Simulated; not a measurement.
# TiMo: one candidate structure, part 2 of 3

Where does TiMo go from the start given, TmNi type (Pnma, No. 62)?

DFT PBE, scalar-relativistic, plane waves, PAW.

### Step 3. A loose first relaxation

Changes to input.yaml since step 2:

```diff
@@ -27 +27,6 @@
   eigenvalues: true
+relax:
+  adjacent_minimum: "off"
+  f_tol: 0.04
+  max_steps: 70
+  cell: { stress_tol: 0.4 }
```

Output:

```text
Warning: RAYON_NUM_THREADS=1 ignored (pool sized by the plan → 1); use --threads N
Engine: dft, aarch64-unknown-linux-gnu
Pseudopotentials: kind: paw
Pseudopotential: Ti, paw, valence charge 12, recommended cutoff 420 eV (normal), Ti.paw
Pseudopotential: Mo, paw, valence charge 14, recommended cutoff 420 eV (normal), Mo.paw
Functional definition: PBE
  parameter kappa = 0.804
  parameter beta = 0.06672455060314922
  exchange = pbe_x(kappa = kappa, mu = beta*pi^2/3)
  correlation = pbe_c(beta = beta)
Crystal: 8 atoms, lattice volume = 135.498 Å³
Basis set: ecut = 420 eV, 2671 PW (Γ), exchange–correlation on 90×54×72 points (8 copies of the dense FFT grid, shifted against one another)
Bands: 63, of which v1, the nominal top of the filled ones, is band 52 counted from 1 (51 counted from 0)
Symmetry: 8 space group operations
Space group: Pnma (ITA 62), of the structure as read, at distance tolerance 5.1e-5 Å
k-points: 27 of 64
Non-local potential: Ti, projectors of the file, l = 0: 3, l = 1: 2, l = 2: 3, l = 3: 1
Non-local potential: Mo, projectors of the file, l = 0: 3, l = 1: 2, l = 2: 2, l = 3: 1
PAW form: soft (Blöchl's): semilocal exchange-correlation on the pseudo side does not see the compensation charge
PAW one-centre angular grid: Ti, 590 points (default); XC on 64 Gauss nodes
PAW one-centre angular grid: Mo, 590 points (default); XC on 64 Gauss nodes
Initial density: superposition of atomic densities (neutral atoms: chi_scale 0, normalization atom), corrected by the library's trained network
Initial wavefunctions: pseudopotential atomic-orbital guess
Functional: x = pbe(κ = 0.804, μ = 0.2195149727645171), c = pbe(β = 0.06672455060314922)
SCF iter   1: F=—  HF=-29818.837091 eV  |F-HF|=—  |Δ(HF+E_count)|=         —  Δρ=7.53e-3  dr2=6.60e-2  ethr=1.77e-3  ⟨swp⟩=5.6  Hψ=5866  notcnv=0
preconditioner: auto → Kerker (q_TF=auto, 2.611 Å⁻¹)  [metal: Δε(μ)=0.023 eV  Ē_g=3.238 eV  σ=0.100 eV  W_gap=0.13  n_scr=42 (ndim 8)  ℏωp=20.2 eV  f_vac=0.000  D(μ)=12.16/eV (n_scr^D=146)]
SCF iter   2: F=—  HF=-29818.834039 eV  |F-HF|=—  |Δ(HF+E_count)|=   3.05e-3  Δρ=3.98e-3  dr2=1.72e-2  ethr=6.35e-5  ⟨swp⟩=1.8  Hψ=2185  notcnv=0
SCF iter   3: F=—  HF=-29818.830746 eV  |F-HF|=—  |Δ(HF+E_count)|=   3.29e-3  Δρ=9.21e-4  dr2=1.39e-3  ethr=1.65e-5  ⟨swp⟩=2.2  Hψ=2030  notcnv=0
SCF iter   4: F=—  HF=-29818.830501 eV  |F-HF|=—  |Δ(HF+E_count)|=   2.45e-4  Δρ=2.25e-4  dr2=7.46e-5  ethr=1.34e-6  ⟨swp⟩=2.0  Hψ=2132  notcnv=0
SCF iter   5: F=—  HF=-29818.830467 eV  |F-HF|=—  |Δ(HF+E_count)|=   3.42e-5  Δρ=6.53e-5  dr2=6.14e-6  ethr=7.17e-8  ⟨swp⟩=2.3  Hψ=2302  notcnv=0
SCF iter   6: F=—  HF=-29818.830467 eV  |F-HF|=—  |Δ(HF+E_count)|=   4.45e-7  Δρ=1.39e-5  dr2=2.30e-7  ethr=5.91e-9  ⟨swp⟩=2.5  Hψ=2429  notcnv=0
SCF iter   7: F=-29818.830467 eV  HF=-29818.830467 eV  |F-HF|=4.14e-9  |Δ(HF+E_count)|=   1.53e-8  Δρ=3.56e-6  dr2=1.44e-8  ethr=9.62e-11  ⟨swp⟩=9.9  Hψ=6250  notcnv=0
SCF 1 converged in 7 iterations: F = -29818.830467 eV  dr2 = 1.44e-8
relax step   1: F+E_penalty+E_count = -29818.83046677 eV  Δ(F+E_penalty+E_count) = +0.000e0 eV  max|allowed force component| = 1.829e0 eV/Å  Δτ_max = 0.0000 Å  P = +8.939 GPa  Ω = 135.498 Å³  (7 SCF iters, dr2 threshold 1.00e-7 eV, accepted)
Crystal: 8 atoms, lattice volume = 142.352 Å³
Basis set: ecut = 420 eV, 2775 PW (Γ), exchange–correlation on 90×54×72 points (8 copies of the dense FFT grid, shifted against one another)
Initial density: handed on by an earlier stage of this run
Initial wavefunctions: those handed on with the density
iter 1 solved again at ethr=4.74e-4 eV; its pass at ethr=3.10e-3 eV (dr2=4.93e-1 eV) is discarded
SCF iter   1: F=—  HF=-29819.845360 eV  |F-HF|=—  |Δ(HF+E_count)|=         —  Δρ=1.58e-2  dr2=4.90e-1  ethr=4.74e-4  ⟨swp⟩=1.0  Hψ=9081  notcnv=0
preconditioner: auto → Kerker (q_TF=auto, 2.589 Å⁻¹)  [metal: Δε(μ)=0.013 eV  Ē_g=3.037 eV  σ=0.100 eV  W_gap=0.08  n_scr=42 (ndim 8)  ℏωp=19.7 eV  f_vac=0.000  D(μ)=10.33/eV (n_scr^D=116)]
SCF iter   2: F=—  HF=-29819.791932 eV  |F-HF|=—  |Δ(HF+E_count)|=   5.34e-2  Δρ=8.88e-3  dr2=1.55e-1  ethr=4.71e-4  ⟨swp⟩=1.0  Hψ=1701  notcnv=0
SCF iter   3: F=—  HF=-29819.764023 eV  |F-HF|=—  |Δ(HF+E_count)|=   2.79e-2  Δρ=1.23e-3  dr2=2.90e-3  ethr=1.49e-4  ⟨swp⟩=2.0  Hψ=2341  notcnv=0
SCF iter   4: F=—  HF=-29819.763594 eV  |F-HF|=—  |Δ(HF+E_count)|=   4.30e-4  Δρ=3.46e-4  dr2=1.71e-4  ethr=2.79e-6  ⟨swp⟩=2.0  Hψ=2257  notcnv=0
SCF iter   5: F=—  HF=-29819.763650 eV  |F-HF|=—  |Δ(HF+E_count)|=   5.67e-5  Δρ=1.22e-4  dr2=2.35e-5  ethr=1.65e-7  ⟨swp⟩=2.2  Hψ=2421  notcnv=0
SCF iter   6: F=—  HF=-29819.763648 eV  |F-HF|=—  |Δ(HF+E_count)|=   2.34e-6  Δρ=2.65e-5  dr2=1.14e-6  ethr=2.26e-8  ⟨swp⟩=2.1  Hψ=2227  notcnv=0
SCF iter   7: F=-29819.763648 eV  HF=-29819.763648 eV  |F-HF|=1.31e-8  |Δ(HF+E_count)|=   3.20e-8  Δρ=6.17e-6  dr2=5.09e-8  ethr=7.69e-10  ⟨swp⟩=8.1  Hψ=7018  notcnv=0
SCF 2 converged in 7 iterations: F = -29819.763648 eV  dr2 = 5.09e-8
relax step   2: F+E_penalty+E_count = -29819.76364798 eV  Δ(F+E_penalty+E_count) = -9.332e-1 eV  max|allowed force component| = 2.657e-1 eV/Å  Δτ_max = 0.0940 Å  P = -3.724 GPa  Ω = 142.352 Å³  energy of the carried Pulay correction = -1.333e-3 eV  (7 SCF iters, dr2 threshold 8.00e-7 eV, accepted)
Crystal: 8 atoms, lattice volume = 138.234 Å³
Basis set: ecut = 420 eV, 2715 PW (Γ), exchange–correlation on 90×54×72 points (8 copies of the dense FFT grid, shifted against one another)
iter 1 solved again at ethr=3.87e-4 eV; its pass at ethr=3.10e-3 eV (dr2=4.03e-1 eV) is discarded
SCF iter   1: F=—  HF=-29820.259163 eV  |F-HF|=—  |Δ(HF+E_count)|=         —  Δρ=1.32e-2  dr2=4.03e-1  ethr=3.87e-4  ⟨swp⟩=1.0  Hψ=9500  notcnv=0
preconditioner: auto → Kerker (q_TF=auto, 2.602 Å⁻¹)  [metal: Δε(μ)=0.011 eV  Ē_g=3.087 eV  σ=0.100 eV  W_gap=0.06  n_scr=42 (ndim 8)  ℏωp=20.0 eV  f_vac=0.000  D(μ)=11.08/eV (n_scr^D=128)]
SCF iter   2: F=—  HF=-29820.221392 eV  |F-HF|=—  |Δ(HF+E_count)|=   3.78e-2  Δρ=6.67e-3  dr2=9.14e-2  ethr=3.87e-4  ⟨swp⟩=1.0  Hψ=1702  notcnv=0
SCF iter   3: F=—  HF=-29820.208867 eV  |F-HF|=—  |Δ(HF+E_count)|=   1.25e-2  Δρ=1.16e-3  dr2=2.13e-3  ethr=8.79e-5  ⟨swp⟩=2.0  Hψ=2215  notcnv=0
SCF iter   4: F=—  HF=-29820.208637 eV  |F-HF|=—  |Δ(HF+E_count)|=   2.30e-4  Δρ=2.50e-4  dr2=7.63e-5  ethr=2.04e-6  ⟨swp⟩=2.0  Hψ=2230  notcnv=0
SCF iter   5: F=—  HF=-29820.208554 eV  |F-HF|=—  |Δ(HF+E_count)|=   8.23e-5  Δρ=7.91e-5  dr2=7.15e-6  ethr=7.34e-8  ⟨swp⟩=2.5  Hψ=3015  notcnv=0
SCF iter   6: F=-29820.208554 eV  HF=-29820.208555 eV  |F-HF|=2.41e-7  |Δ(HF+E_count)|=   6.67e-8  Δρ=1.54e-5  dr2=4.32e-7  ethr=7.69e-10  ⟨swp⟩=9.9  Hψ=8411  notcnv=0
SCF 3 converged in 6 iterations: F = -29820.208554 eV  dr2 = 4.32e-7
relax step   3: F+E_penalty+E_count = -29820.20855429 eV  Δ(F+E_penalty+E_count) = -4.449e-1 eV  max|allowed force component| = 2.611e-1 eV/Å  Δτ_max = 0.0765 Å  P = -1.545 GPa  Ω = 138.234 Å³  energy of the carried Pulay correction = -5.401e-4 eV  (6 SCF iters, dr2 threshold 8.00e-7 eV, accepted)
[... from here on, the SCF cycles and remarks between the steps are left out ...]
relax step   4: F+E_penalty+E_count = -29820.58111553 eV  Δ(F+E_penalty+E_count) = -3.726e-1 eV  max|allowed force component| = 5.096e-1 eV/Å  Δτ_max = 0.0795 Å  P = +0.803 GPa  Ω = 134.392 Å³  energy of the carried Pulay correction = +2.216e-4 eV  (6 SCF iters, dr2 threshold 8.00e-7 eV, accepted)
relax step   5: F+E_penalty+E_count = -29820.95454715 eV  Δ(F+E_penalty+E_count) = -3.734e-1 eV  max|allowed force component| = 7.091e-1 eV/Å  Δτ_max = 0.1155 Å  P = +2.892 GPa  Ω = 130.647 Å³  energy of the carried Pulay correction = +9.851e-4 eV  (7 SCF iters, dr2 threshold 8.00e-7 eV, accepted)
relax step   6: F+E_penalty+E_count = -29821.40645109 eV  Δ(F+E_penalty+E_count) = -4.519e-1 eV  max|allowed force component| = 2.363e-1 eV/Å  Δτ_max = 0.2000 Å  P = +2.615 GPa  Ω = 128.972 Å³  energy of the carried Pulay correction = +1.334e-3 eV  (6 SCF iters, dr2 threshold 8.00e-7 eV, accepted)
relax step   7: F+E_penalty+E_count = -29821.72553946 eV  Δ(F+E_penalty+E_count) = -3.191e-1 eV  max|allowed force component| = 5.077e-1 eV/Å  Δτ_max = 0.1170 Å  P = +1.697 GPa  Ω = 128.783 Å³  energy of the carried Pulay correction = +1.373e-3 eV  (6 SCF iters, dr2 threshold 8.00e-7 eV, accepted)
relax step   8: F+E_penalty+E_count = -29822.04255094 eV  Δ(F+E_penalty+E_count) = -3.170e-1 eV  max|allowed force component| = 2.581e-1 eV/Å  Δτ_max = 0.0697 Å  P = -0.049 GPa  Ω = 129.772 Å³  energy of the carried Pulay correction = +1.166e-3 eV  (6 SCF iters, dr2 threshold 8.00e-7 eV, accepted)
relax step   9: F+E_penalty+E_count = -29822.09780503 eV  Δ(F+E_penalty+E_count) = -5.525e-2 eV  max|allowed force component| = 2.521e-1 eV/Å  Δτ_max = 0.0330 Å  P = +0.816 GPa  Ω = 128.684 Å³  energy of the carried Pulay correction = +1.394e-3 eV  (6 SCF iters, dr2 threshold 8.00e-7 eV, accepted)
relax step  10: F+E_penalty+E_count = -29822.13551637 eV  Δ(F+E_penalty+E_count) = -3.771e-2 eV  max|allowed force component| = 9.330e-2 eV/Å  Δτ_max = 0.0498 Å  P = +0.590 GPa  Ω = 128.647 Å³  energy of the carried Pulay correction = +1.402e-3 eV  (6 SCF iters, dr2 threshold 8.00e-7 eV, accepted)
relax step  11: F+E_penalty+E_count = -29822.13869250 eV  Δ(F+E_penalty+E_count) = -3.176e-3 eV  max|allowed force component| = 4.274e-2 eV/Å  Δτ_max = 0.0273 Å  P = -1.151 GPa  Ω = 129.982 Å³  energy of the carried Pulay correction = +1.123e-3 eV  (6 SCF iters, dr2 threshold 8.00e-7 eV, accepted)
relax step  12: F+E_penalty+E_count = -29822.14461206 eV  Δ(F+E_penalty+E_count) = -5.920e-3 eV  max|allowed force component| = 9.962e-3 eV/Å  Δτ_max = 0.0061 Å  P = +0.612 GPa  Ω = 128.816 Å³  energy of the carried Pulay correction = +1.366e-3 eV  (6 SCF iters, dr2 threshold 8.00e-7 eV, accepted)
relax step  13: F+E_penalty+E_count = -29822.14534554 eV  Δ(F+E_penalty+E_count) = -7.335e-4 eV  max|allowed force component| = 1.918e-2 eV/Å  Δτ_max = 0.0033 Å  P = -0.126 GPa  Ω = 129.332 Å³  energy of the carried Pulay correction = +1.258e-3 eV  (6 SCF iters, dr2 threshold 8.00e-7 eV, accepted)
relax step  14: F+E_penalty+E_count = -29822.19677292 eV  Δ(F+E_penalty+E_count) = -5.143e-2 eV  max|allowed force component| = 1.893e-2 eV/Å  Δτ_max = 0.0000 Å  P = +0.612 GPa  Ω = 129.332 Å³  stress off target by 1.82e0 GPa  SCF on the basis re-selected at this cell (its energy is not comparable with the rows above)  (6 SCF iters)
relax step  15: F+E_penalty+E_count = -29822.21139998 eV  Δ(F+E_penalty+E_count) = -1.463e-2 eV  max|allowed force component| = 2.043e-2 eV/Å  Δτ_max = 0.0052 Å  P = +0.164 GPa  Ω = 129.685 Å³  energy of the carried Pulay correction = -7.123e-5 eV  (6 SCF iters, dr2 threshold 8.00e-7 eV, accepted)
relax step  16: F+E_penalty+E_count = -29822.21347772 eV  Δ(F+E_penalty+E_count) = -2.078e-3 eV  max|allowed force component| = 4.321e-2 eV/Å  Δτ_max = 0.0135 Å  P = -0.034 GPa  Ω = 129.864 Å³  energy of the carried Pulay correction = -1.074e-4 eV  (6 SCF iters, dr2 threshold 8.00e-7 eV, accepted)
relax step  17: F+E_penalty+E_count = -29822.21406432 eV  Δ(F+E_penalty+E_count) = -5.866e-4 eV  max|allowed force component| = 8.364e-3 eV/Å  Δτ_max = 0.0058 Å  P = -0.025 GPa  Ω = 129.841 Å³  energy of the carried Pulay correction = -1.025e-4 eV  (6 SCF iters, dr2 threshold 1.17e-7 eV, accepted)
iter 1 solved again at ethr=3.73e-7 eV; its pass at ethr=3.10e-3 eV (dr2=3.87e-4 eV) is discarded
SCF iter   1: F=—  HF=-29822.213811 eV  |F-HF|=—  |Δ(HF+E_count)|=         —  Δρ=1.26e-4  dr2=6.90e-7  ethr=3.73e-7  ⟨swp⟩=3.4  Hψ=9856  notcnv=0
preconditioner: auto → Kerker (q_TF=auto, 2.629 Å⁻¹)  [metal: Δε(μ)=0.034 eV  Ē_g=3.315 eV  σ=0.100 eV  W_gap=0.19  n_scr=30 (ndim 8)  ℏωp=20.6 eV  f_vac=0.000  D(μ)=8.79/eV (n_scr^D=86)]
SCF iter   2: F=—  HF=-29822.214163 eV  |F-HF|=—  |Δ(HF+E_count)|=   3.52e-4  Δρ=6.42e-5  dr2=1.74e-7  ethr=6.63e-10  ⟨swp⟩=2.7  Hψ=3068  notcnv=0
iter 3 did not close the SCF: its close was put off for the readings that it lacked (scf_convergence_deferred on its scf_iter line)
SCF iter   3: F=-29822.214174 eV  HF=-29822.214174 eV  |F-HF|=5.11e-9  |Δ(HF+E_count)|=   1.06e-5  Δρ=1.97e-6  dr2=1.09e-9  ethr=1.68e-10  ⟨swp⟩=2.2  Hψ=3117  notcnv=0
iter 4 did not close the SCF: its close was put off for the readings that it lacked (scf_convergence_deferred on its scf_iter line)
SCF iter   4: F=-29822.214174 eV  HF=-29822.214174 eV  |F-HF|=3.64e-11  |Δ(HF+E_count)|=   5.57e-9  Δρ=3.81e-7  dr2=5.66e-11  ethr=1.04e-12  ⟨swp⟩=2.0  Hψ=2201  notcnv=0
iter 5 did not close the SCF: its close was put off for the readings that it lacked (scf_convergence_deferred on its scf_iter line)
SCF iter   5: F=-29822.214174 eV  HF=-29822.214174 eV  |F-HF|=3.64e-12  |Δ(HF+E_count)|=  4.00e-11  Δρ=7.19e-8  dr2=3.11e-12  ethr=1.00e-12  ⟨swp⟩=1.0  Hψ=1701  notcnv=0
iter 6 did not close the SCF: its close was put off for the readings that it lacked (scf_convergence_deferred on its scf_iter line)
SCF iter   6: F=-29822.214174 eV  HF=-29822.214174 eV  |F-HF|=0.00e0  |Δ(HF+E_count)|=  1.09e-11  Δρ=1.33e-8  dr2=1.99e-13  ethr=1.00e-12  ⟨swp⟩=1.0  Hψ=1701  notcnv=0
SCF iter   7: F=-29822.214174 eV  HF=-29822.214174 eV  |F-HF|=3.64e-12  |Δ(HF+E_count)|=  7.28e-12  Δρ=3.39e-9  dr2=1.32e-14  ethr=1.00e-12  ⟨swp⟩=1.7  Hψ=3717  notcnv=0
SCF 18 converged in 7 iterations: F = -29822.214174 eV  dr2 = 1.32e-14
relax step  18: F+E_penalty+E_count = -29822.21417381 eV  Δ(F+E_penalty+E_count) = -1.095e-4 eV  max|allowed force component| = 8.350e-3 eV/Å  Δτ_max = 0.0000 Å  P = -0.025 GPa  Ω = 129.841 Å³  stress off target by 6.45e-2 GPa  SCF on the basis re-selected at this cell (its energy is not comparable with the rows above)  (7 SCF iters)
basis re-selected at this cell: Δ(F+E_penalty+E_count) = -1.095e-4 eV, ΔP = -0.001 GPa vs the last step (what re-selecting the basis moved, of the pressure what is left beyond the Pulay correction that the steps carried, after the strain that the cell walked since its last selection, with what the two solves' SCF thresholds leave and, on support functions, any second-order correction that the steps lacked; it is no measure of the basis error at this ecutwfc). This SCF's stress stands 6.45e-2 GPa from its target on what of the cell is left free (relax.cell.stress_tol is 4.00e-1 GPa) and its largest allowed force component is 8.35e-3 eV/Å (relax.f_tol is 4.00e-2 eV/Å): within both
SCF converged after 7 iterations
Free energy (F): -29822.214174 eV
Harris-Foulkes:  -29822.214174 eV  (|F-HF|=3.64e-12)
Internal energy: -29822.170203 eV  (E = F + TS)
E sigma→0 (E₀):  -29822.192188 eV
Entropy (-TS):   -0.043971 eV (-5.496 meV/atom)
Fermi energy:    17.005306 eV
--- Per-component energies (eV) ---
  E_band       = -861.947493
  E_kinetic    = 2860.794421
  E_local      = -6467.264284  (includes V_loc(G=0)·N_el)
  E_nonlocal   = 607.062074
  E_hartree    = 2402.523869
  E_xc         = -1124.903344
  E_vxc        = -1405.302147  (∫ρ·V_xc dr)
  E_paw        = -16997.397182  (= ΣΔE_a)
  E_vpaw       = -1262.285944  (= ΣTr[D̂ρ^β])
  E_aug_tail   = 0.000651  (compensation charges beyond the density's cutoff)
  E_ewald      = -11102.986408
  E_smearing   = -0.043971  (= −TS)
  E_closure    = 0.000000  (closes the sum)
  Σ components = -29822.214174   (vs F -29822.214174, Δ=0.00e0)
--- Forces (eV/Å), atoms counted from 1 ---
  atom   1  Ti    -0.00425146     0.00000000    -0.00834978
  atom   2  Ti     0.00425146    -0.00000000    -0.00834978
  atom   3  Ti    -0.00425146     0.00000000     0.00834978
  atom   4  Ti     0.00425146    -0.00000000     0.00834978
  atom   5  Mo     0.00062478     0.00000000    -0.00391523
  atom   6  Mo    -0.00062478    -0.00000000    -0.00391523
  atom   7  Mo     0.00062478     0.00000000     0.00391523
  atom   8  Mo    -0.00062478     0.00000000     0.00391523
  max |Σ_I F_I| component: 1.73e-18 eV/Å
--- Stress (GPa, compression-positive) ---
       -0.021062       0.000000      -0.000000
        0.000000       0.010155      -0.000000
       -0.000000      -0.000000      -0.064504
  P = ⅓ Tr σ = -0.0251 GPa (-0.251 kbar)
--- Band table (eV; the first three rows and the last of 27) ---
  k-point 0: bands = ["-43.4180", "-43.3687", "-43.3676", "-43.3330", "-39.4805", "-39.4537", "-39.4526", "-39.4203", "-17.7910", "-17.7860", "-17.7601", "-17.7331", "-17.7319", "-17.6693", "-17.6249", "-17.5965", "-17.4058", "-17.3820", "-17.3260", "-17.2857", "-15.8513", "-15.8491", "-15.8119", "-15.7911", "-15.6649", "-15.6600", "-15.6452", "-15.5996", "-15.5131", "-15.4449", "-15.4414", "-15.4168", "10.6579", "13.2533", "13.8156", "13.8856", "13.9276", "14.2320", "14.4788", "14.6119", "14.6513", "14.7934", "14.8950", "15.3160", "15.4438", "15.6332", "15.7096", "15.8180", "15.9406", "16.0956", "16.2190", "16.5395", "17.0232", "17.5264", "17.5395", "17.7718", "17.8076", "17.9473", "18.0108", "19.0323", "19.2885", "19.3160", "19.4021"]
  k-point 1: bands = ["-43.4122", "-43.3834", "-43.3529", "-43.3345", "-39.4818", "-39.4686", "-39.4418", "-39.4247", "-17.7343", "-17.7164", "-17.6962", "-17.6479", "-17.6304", "-17.6190", "-17.6177", "-17.5570", "-17.4019", "-17.3844", "-17.3279", "-17.2969", "-15.8560", "-15.8490", "-15.8334", "-15.8091", "-15.6661", "-15.6606", "-15.6560", "-15.6138", "-15.6056", "-15.5800", "-15.5704", "-15.5600", "11.1291", "13.6310", "13.9115", "14.1073", "14.2800", "14.4037", "14.4040", "14.6155", "14.7037", "14.8496", "15.1349", "15.3434", "15.5910", "15.6419", "15.9419", "15.9584", "16.3480", "16.4484", "16.4961", "16.5964", "17.0921", "17.1829", "17.5285", "17.5584", "17.6829", "18.0541", "18.4494", "18.4896", "18.7510", "18.7780", "18.8342"]
  k-point 2: bands = ["-43.3986", "-43.3986", "-43.3407", "-43.3407", "-39.4800", "-39.4800", "-39.4334", "-39.4334", "-17.6756", "-17.6756", "-17.6738", "-17.6738", "-17.5147", "-17.5147", "-17.4747", "-17.4747", "-17.3922", "-17.3922", "-17.3189", "-17.3189", "-15.8644", "-15.8644", "-15.8374", "-15.8374", "-15.7591", "-15.7591", "-15.7320", "-15.7320", "-15.6547", "-15.6547", "-15.6012", "-15.6012", "12.3473", "12.3473", "14.4054", "14.4054", "14.4653", "14.4653", "14.6558", "14.6558", "15.2483", "15.2483", "15.4502", "15.4502", "15.7819", "15.7819", "15.9578", "15.9578", "16.3567", "16.3567", "17.4106", "17.4106", "17.4414", "17.4414", "17.7100", "17.7100", "17.8976", "17.8976", "18.2312", "18.2312", "18.3181", "18.3181", "18.3937"]
  k-point 26: bands = ["-43.3693", "-43.3693", "-43.3693", "-43.3693", "-39.4575", "-39.4575", "-39.4575", "-39.4575", "-17.6605", "-17.6605", "-17.6605", "-17.6605", "-17.5023", "-17.5023", "-17.5023", "-17.5023", "-17.3572", "-17.3572", "-17.3572", "-17.3572", "-15.8464", "-15.8464", "-15.8464", "-15.8464", "-15.7278", "-15.7278", "-15.7278", "-15.7278", "-15.6555", "-15.6555", "-15.6555", "-15.6555", "13.8115", "13.8115", "13.8115", "13.8115", "14.1999", "14.1999", "14.1999", "14.1999", "15.1555", "15.1555", "15.1555", "15.1555", "15.8860", "15.8860", "15.8860", "15.8860", "16.6662", "16.6662", "16.6662", "16.6662", "17.6793", "17.6793", "17.6793", "17.6793", "18.2372", "18.2372", "18.2372", "18.2372", "18.7462", "18.7462", "18.7462"]
--- Relaxed structure (16 steps of the walk, 16 accepted, 2 SCFs on fresh bases) ---
  F+E_penalty+E_count = -29822.21417381 eV   max|allowed force component| = 8.350e-3 eV/Å   (the final SCF, on the basis selected at the relaxed cell)
  cell:  # Å, volume = 129.8411 Å³
    - [5.397959054870175, 2.7086678133514697e-33, -9.992974429920911e-33]
    - [2.5309012362030357e-33, 4.77277427718947, -1.7518664089960604e-34]
    - [-7.753169816356738e-33, -2.301722289230907e-34, 5.0397809487060234]
  atoms:
    - { symbol: Ti, position: [0.11013591284115314, 0.25, 0.12736665539297673] }
    - { symbol: Ti, position: [0.38986408715884685, 0.7500000000000001, 0.6273666553929768] }
    - { symbol: Ti, position: [0.6101359128411533, 0.25, 0.3726333446070233] }
    - { symbol: Ti, position: [0.8898640871588469, 0.7500000000000001, 0.8726333446070237] }
    - { symbol: Mo, position: [0.1180370040572488, 0.25, 0.623588047054642] }
    - { symbol: Mo, position: [0.3819629959427513, 0.7500000000000001, 0.12358804705464192] }
    - { symbol: Mo, position: [0.6180370040572486, 0.25, 0.8764119529453583] }
    - { symbol: Mo, position: [0.8819629959427515, 0.7500000000000001, 0.376411952945358] }
```

It took 4 min on 1 thread of an Arm CPU, shared host; peak memory 0.5 GiB.

Step by step:

```csv
step,E - E(step 1) (eV/cell),largest force component (eV/Å),pressure (GPa),volume (Å³)
1,0.0000,1.8289,8.94,135.50
2,-0.9332,0.2657,-3.72,142.35
3,-1.3781,0.2611,-1.55,138.23
4,-1.7506,0.5096,0.80,134.39
5,-2.1241,0.7091,2.89,130.65
6,-2.5760,0.2363,2.61,128.97
7,-2.8951,0.5077,1.70,128.78
8,-3.2121,0.2581,-0.05,129.77
9,-3.2673,0.2521,0.82,128.68
10,-3.3050,0.0933,0.59,128.65
11,-3.3082,0.0427,-1.15,129.98
12,-3.3141,0.0100,0.61,128.82
13,-3.3149,0.0192,-0.13,129.33
14,-3.3663,0.0189,0.61,129.33
15,-3.3809,0.0204,0.16,129.69
16,-3.3830,0.0432,-0.03,129.86
17,-3.3836,0.0084,-0.02,129.84
18,-3.3837,0.0083,-0.03,129.84
```

Step 1 is the start. Steps 14, 18 each repeat the geometry before them on a plane-wave basis chosen anew, so the energy can jump there without any move.

|  | before | after | change |
| --- | --- | --- | --- |
| a (Å) | 6.663 | 5.398 | -19.0 % |
| b (Å) | 3.934 | 4.773 | +21.3 % |
| c (Å) | 5.169 | 5.040 | -2.5 % |
| volume (Å³/atom) | 16.94 | 16.23 | -4.2 % |
| shortest distance (Å) | 2.441 | 2.501 | +2.5 % |
| space group (0.01 Å) | Pnma | Pnma | same |

Forces and stress were held to the start's 8 operations: a distortion of lower symmetry was not tested.

(Continued in part 3 of 3.)
